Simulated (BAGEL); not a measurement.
**HF/3-21G (density fitting with qzvpp-jkfit) run of AlGeH4F (SMILES [F][AlH][GeH3])**

Aim: the vertical singlet–triplet gap of AlGeH4F at HF/3-21G (density fitting with qzvpp-jkfit), from 2 runs. 

The calculation is run with BAGEL 1.2.2.

1 further run of the same task is left out (it didn't finish).

### 1 The molecule

The species is AlGeH4F (7 atoms), meant as a singlet with charge 0. As SMILES, `[F][AlH][GeH3]`. The coordinates come from a PBE0-D4/def2-TZVP relaxation.

Bond lengths: F1–Al2 1.652 Å, Al2–Ge3 2.469 Å, Al2–H4 1.581 Å, Ge3–H5 1.542 Å, Ge3–H6 1.538 Å, Ge3–H7 1.540 Å. Angles: F1–Al2–Ge3 116.9°, F1–Al2–H4 116.2°, Ge3–Al2–H4 126.9°, Al2–Ge3–H5 110.5°, Al2–Ge3–H6 112.6°, Al2–Ge3–H7 111.5°, H5–Ge3–H6 107.3°, H5–Ge3–H7 106.7°, H6–Ge3–H7 107.9°.

### 2 The energy at HF/3-21G (density fitting with qzvpp-jkfit)

The input, input.json:

```json
{ "bagel": [

{
  "title": "molecule",
  "basis": "3-21g",
  "df_basis": "qzvpp-jkfit",
  "angstrom": true,
  "geometry": [
    { "atom": "F", "xyz": [      -2.002000,      -1.487800,       0.716500 ] },
    { "atom": "Al", "xyz": [      -0.491500,      -1.327100,       0.066600 ] },
    { "atom": "Ge", "xyz": [       0.428200,       0.960300,      -0.065100 ] },
    { "atom": "H", "xyz": [       0.204000,      -2.659900,      -0.422600 ] },
    { "atom": "H", "xyz": [       0.095700,       1.599200,      -1.428000 ] },
    { "atom": "H", "xyz": [      -0.136400,       1.887000,       1.024800 ] },
    { "atom": "H", "xyz": [       1.963300,       0.960200,       0.062300 ] }
  ]
},

{ "title": "hf" },

{ "title": "print", "file": "orbitals.molden", "orbitals": true }

]}
```

Launch:

```sh
BAGEL_NUM_THREADS=1 BAGEL input.json > input.out
```

What it wrote:

```text
* using 1 threads per process

  ===============================================================
  ===============================================================

  *** Geometry ***

  { "atom" : "F", "xyz" : [     -3.783232,     -2.811535,      1.353989 ] },
  { "atom" : "Al", "xyz" : [     -0.928800,     -2.507856,      0.125856 ] },
  { "atom" : "Ge", "xyz" : [      0.809181,      1.814704,     -0.123021 ] },
  { "atom" : "H", "xyz" : [      0.385504,     -5.026483,     -0.798598 ] },
  { "atom" : "H", "xyz" : [      0.180847,      3.022050,     -2.698529 ] },
  { "atom" : "H", "xyz" : [     -0.257759,      3.565913,      1.936591 ] },
  { "atom" : "H", "xyz" : [      3.710099,      1.814515,      0.117730 ] },

  Number of auxiliary basis functions:      543

  Since a DF basis is specified, we compute 2- and 3-index integrals:
    o Being stored without compression. Storage requirement is 0.012 GB

  Number of basis functions:       52
  Number of electrons      :       58

    * METHOD: MOLECULE                             0.19

  *** RHF ***

  === Nuclear Repulsion ===
   223.9502858712

      * DIIS with orbital gradients will be used.

  === RHF iteration (3-21g) ===
      0      -2407.07395624          0.02187997           0.05
      1      -2407.15901125          0.01404086           0.05
      2      -2407.19608242          0.00114719           0.05
      3      -2407.19686651          0.00014513           0.05
      4      -2407.19688117          0.00004210           0.05
      5      -2407.19688244          0.00000994           0.05
      6      -2407.19688252          0.00000221           0.05
      7      -2407.19688252          0.00000042           0.05
      8      -2407.19688252          0.00000019           0.05
      9      -2407.19688252          0.00000004           0.05
     10      -2407.19688252          0.00000001           0.05
    * SCF iteration converged.

    * Permanent dipole moment:
           (   -0.513043,     0.061624,     0.219685) a.u.

    * METHOD: HF                                   0.66

    * METHOD: PRINT                                0.00

  ===============================================================
```

Wall time 1 s (1 thread of Arm Neoverse V2, shared host); peak memory 0.093 GiB.

### 3 The triplet, same level

The input, input.json:

```json
{ "bagel": [

{
  "title": "molecule",
  "basis": "3-21g",
  "df_basis": "qzvpp-jkfit",
  "angstrom": "true",
  "geometry": [
    { "atom": "F", "xyz": [   -2.002000,   -1.487800,    0.716500 ] },
    { "atom": "Al", "xyz": [   -0.491500,   -1.327100,    0.066600 ] },
    { "atom": "Ge", "xyz": [    0.428200,    0.960300,   -0.065100 ] },
    { "atom": "H", "xyz": [    0.204000,   -2.659900,   -0.422600 ] },
    { "atom": "H", "xyz": [    0.095700,    1.599200,   -1.428000 ] },
    { "atom": "H", "xyz": [   -0.136400,    1.887000,    1.024800 ] },
    { "atom": "H", "xyz": [    1.963300,    0.960200,    0.062300 ] }
  ]
},
{
  "title": "uhf",
  "nopen": 2
},
{
  "title": "print",
  "file": "orbitals.molden",
  "orbitals": "true"
}

]}
```

Launch:

```sh
BAGEL_NUM_THREADS=1 BAGEL input.json > input.out
```

What it wrote:

```text
* using 1 threads per process

  ===============================================================
  ===============================================================

  *** Geometry ***

  { "atom" : "F", "xyz" : [     -3.783232,     -2.811535,      1.353989 ] },
  { "atom" : "Al", "xyz" : [     -0.928800,     -2.507856,      0.125856 ] },
  { "atom" : "Ge", "xyz" : [      0.809181,      1.814704,     -0.123021 ] },
  { "atom" : "H", "xyz" : [      0.385504,     -5.026483,     -0.798598 ] },
  { "atom" : "H", "xyz" : [      0.180847,      3.022050,     -2.698529 ] },
  { "atom" : "H", "xyz" : [     -0.257759,      3.565913,      1.936591 ] },
  { "atom" : "H", "xyz" : [      3.710099,      1.814515,      0.117730 ] },

  Number of auxiliary basis functions:      543

  Since a DF basis is specified, we compute 2- and 3-index integrals:
    o Being stored without compression. Storage requirement is 0.012 GB

  Number of basis functions:       52
  Number of electrons      :       58

    * METHOD: MOLECULE                             0.20

  *** Open-shell HF ***

  === Nuclear Repulsion ===
   223.9502858712

      * DIIS with orbital gradients will be used.

  === UHF iteration (3-21g) ===
      0      -2406.87960459          0.04425345           0.11
      1      -2406.98003448          0.02912412           0.11
      2      -2407.00891286          0.01787502           0.11
      3      -2407.02426056          0.00113002           0.11
      4      -2407.02470861          0.00049499           0.10
      5      -2407.02484875          0.00030277           0.10
      6      -2407.02496874          0.00016425           0.10
      7      -2407.02502406          0.00009023           0.10
      8      -2407.02505037          0.00002591           0.11
      9      -2407.02505182          0.00001455           0.11
     10      -2407.02505210          0.00000975           0.11
     11      -2407.02505226          0.00000537           0.11
     12      -2407.02505230          0.00000251           0.10
     13      -2407.02505230          0.00000119           0.11
     14      -2407.02505231          0.00000064           0.10
     15      -2407.02505231          0.00000042           0.11
     16      -2407.02505231          0.00000027           0.11
     17      -2407.02505231          0.00000014           0.10
     18      -2407.02505231          0.00000009           0.10
     19      -2407.02505231          0.00000006           0.09
     20      -2407.02505231          0.00000003           0.09
     21      -2407.02505231          0.00000002           0.09
     22      -2407.02505231          0.00000001           0.09
    * SCF iteration converged.

    * S^2 (UHF) is 2.0057

    * Permanent dipole moment:
           (   -1.202387,    -1.359297,     0.414560) a.u.

    * METHOD: UHF                                  2.51

    * METHOD: PRINT                                0.00

  ===============================================================
```

It took 2.9 s on 1 thread of Arm Neoverse V2, shared host; peak memory 0.094 GiB.

### 4 Outcome

Level: HF/3-21G (density fitting with qzvpp-jkfit).

| quantity | value |
| --- | --- |
| singlet: total energy | -2407.19688 Eh |
| singlet: dipole moment | 1.43 D |
| singlet: HOMO energy | -10.34 eV |
| singlet: LUMO energy | 1.01 eV |
| singlet: HOMO–LUMO gap | 11.35 eV |
| triplet: total energy | -2407.02505 Eh |
| triplet: dipole moment | 4.73 D |
| triplet: ⟨S²⟩ | 2.006 |
| vertical energy of the triplet above the singlet | 4.676 eV |

What this shows: At this shape the triplet lies 4.68 eV (451 kJ/mol) above the singlet.
